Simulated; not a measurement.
**CH5FOSSi: energies of removing a hydrogen from a Python script**

Wanted for CH5FOSSi: energies of removing a hydrogen.

All numbers are computed with an electronic-structure code through its Python package. Level of theory: PBE+D3(BJ)/def2-SVPD.

## 1. The structure

Bond lengths: O1–C2 1.361 Å, C2–F3 1.366 Å, C2–Si4 1.841 Å, C2–S5 1.810 Å, O1–H6 1.010 Å, Si4–H7 1.520 Å, Si4–H8 1.463 Å, Si4–H9 1.550 Å, S5–H10 1.312 Å. Angles: O1–C2–F3 104.8°, O1–C2–Si4 120.2°, O1–C2–S5 108.3°, F3–C2–Si4 107.5°, F3–C2–S5 108.0°, Si4–C2–S5 107.6°, C2–O1–H6 106.2°, C2–Si4–H7 111.1°, C2–Si4–H8 114.2°, C2–Si4–H9 110.8°, H7–Si4–H8 107.0°, H7–Si4–H9 104.4°, H8–Si4–H9 108.9°, C2–S5–H10 97.6°.

The script holds or builds the structure itself.

## 2. The code

ch5fossi.py

```python
"""Cost of removing each kind of hydrogen from CH5FOSSi, fragments frozen."""

import dft as az


def total_energy(molecule, charge=0, unpaired=0):
    calc = (
        molecule.calculation()
        .basis(gaussian="def2-SVPD")
        .functional("pbe", dispersion="d3bj")
    )
    if charge:
        calc = calc.charge(charge)
    if unpaired:
        calc = calc.spin("collinear", total=unpaired)
    return calc.run().report["free_energy_ev"]

def without(molecule, index):
    rest = az.Crystal.molecule()
    for i, site in enumerate(molecule.cartesian_sites):
        if i != index:
            rest = rest.atom(site.symbol, site.position_ang)
    return rest


def main() -> None:
    molecule = (
        az.Crystal.molecule()
        .atom("O", (-1.0463, 1.3836, 0.5317))
        .atom("C", (-0.0508, 0.5843, 0.0601))
        .atom("F", (0.3694, 1.1915, -1.0889))
        .atom("Si", (-0.3899, -1.1805, -0.3378))
        .atom("S", (1.3175, 0.6238, 1.245))
        .atom("H", (-0.6985, 2.3304, 0.4769))
        .atom("H", (-1.4787, -1.3033, -1.3918))
        .atom("H", (0.7722, -1.9155, -0.8368))
        .atom("H", (-0.9619, -1.9232, 0.8968))
        .atom("H", (2.2501, 0.1578, 0.4477))
    )

    whole = total_energy(molecule, 0)
    hydrogen = total_energy(az.Crystal.molecule().atom("H", (0, 0, 0)), 0, 1)
    print(f"E(molecule) = {whole:.5f} eV, E(H) = {hydrogen:.5f} eV")
    for index in [5, 8, 9]:
        radical = total_energy(without(molecule, index), 0, 1)
        print(f"H{index}: homolysis {(radical + hydrogen - whole):.3f} eV")


if __name__ == "__main__":
    main()
```

## 3. What the engine is handed

The package turns the script's settings into the engine's input (first run):

```yaml
crystal:
  periodic: [false, false, false]
  atoms:
    - { symbol: O, position_ang: [-1.0463, 1.3836, 0.5317] }
    - { symbol: C, position_ang: [-0.0508, 0.5843, 0.0601] }
    - { symbol: F, position_ang: [0.3694, 1.1915, -1.0889] }
    - { symbol: Si, position_ang: [-0.3899, -1.1805, -0.3378] }
    - { symbol: S, position_ang: [1.3175, 0.6238, 1.245] }
    - { symbol: H, position_ang: [-0.6985, 2.3304, 0.4769] }
    - { symbol: H, position_ang: [-1.4787, -1.3033, -1.3918] }
    - { symbol: H, position_ang: [0.7722, -1.9155, -0.8368] }
    - { symbol: H, position_ang: [-0.9619, -1.9232, 0.8968] }
    - { symbol: H, position_ang: [2.2501, 0.1578, 0.4477] }
basis:
  gaussian:
    orbitals: def2-SVPD
hamiltonian:
  xc: pbe
  dispersion: d3bj
```

## 4. Running it

Command:

```
$ python ch5fossi.py
```

Output:

```text
E(molecule) = -24570.22845 eV, E(H) = -13.56840 eV
H5: homolysis 4.472 eV
H8: homolysis 3.926 eV
H9: homolysis 3.836 eV
```

It took 23 s on 1 thread of AMD EPYC 9R45 (Zen 5), shared host; peak memory 0.44 GiB.

## 5. Inputs of later runs

The engine's inputs for some of the other runs:

Run 2, against run 1:

```diff
@@ -4,10 +4 @@
-    - { symbol: O, position_ang: [-1.0463, 1.3836, 0.5317] }
-    - { symbol: C, position_ang: [-0.0508, 0.5843, 0.0601] }
-    - { symbol: F, position_ang: [0.3694, 1.1915, -1.0889] }
-    - { symbol: Si, position_ang: [-0.3899, -1.1805, -0.3378] }
-    - { symbol: S, position_ang: [1.3175, 0.6238, 1.245] }
-    - { symbol: H, position_ang: [-0.6985, 2.3304, 0.4769] }
-    - { symbol: H, position_ang: [-1.4787, -1.3033, -1.3918] }
-    - { symbol: H, position_ang: [0.7722, -1.9155, -0.8368] }
-    - { symbol: H, position_ang: [-0.9619, -1.9232, 0.8968] }
-    - { symbol: H, position_ang: [2.2501, 0.1578, 0.4477] }
+    - { symbol: H, position_ang: [0.0, 0.0, 0.0] }
@@ -19,0 +11,3 @@
+magnetization:
+  spin_polarized: true
+  initial_magnetization: 1.0
```

Run 3, against run 1:

```diff
@@ -9 +8,0 @@
-    - { symbol: H, position_ang: [-0.6985, 2.3304, 0.4769] }
@@ -19,0 +19,3 @@
+magnetization:
+  spin_polarized: true
+  initial_magnetization: 1.0
```

Run 4, against run 1:

```diff
@@ -12 +11,0 @@
-    - { symbol: H, position_ang: [-0.9619, -1.9232, 0.8968] }
@@ -19,0 +19,3 @@
+magnetization:
+  spin_polarized: true
+  initial_magnetization: 1.0
```

## 6. What the script built

Run 5 starts from these 9 atoms:

```xyz
9

O    -1.046    1.384    0.532
C    -0.051    0.584    0.060
F     0.369    1.192   -1.089
Si   -0.390   -1.181   -0.338
S     1.317    0.624    1.245
H    -0.699    2.330    0.477
H    -1.479   -1.303   -1.392
H     0.772   -1.915   -0.837
H    -0.962   -1.923    0.897
```

## 7. Run by run

From the records of these 5 runs:

```
run    system  unpaired or total moment  energy (eV)  <S²>  SCF cycles  CPU time (s)
  1  CH5FOSSi                   not set  -24570.2284  0.00          18           2.1
  2         H                         1     -13.5684  0.75           6          0.02
  3  CH4FOSSi                         1  -24552.1882  0.75          47           6.8
  4  CH4FOSSi                         1  -24552.7339  0.75          21           3.5
  5  CH4FOSSi                         1  -24552.8245  0.75          53           9.9
```

Totals carry meaning only in balanced differences at one level of theory.

## 8. Results

| quantity | value |
| --- | --- |
| weakest bond to hydrogen among those tried (homolysis) | H9 (counted from 0), 3.836 eV |
| runs compared | 5 |

**Reading.** The fragments aren't relaxed and zero-point energy is left out, so these aren't bond dissociation enthalpies. All 5 runs converged, in 6 to 53 cycles. The geometry is a force-field or estimated start, not a minimum of this method, and the basis set is short of its limit. All parts are taken at fixed geometry, without zero-point energy.
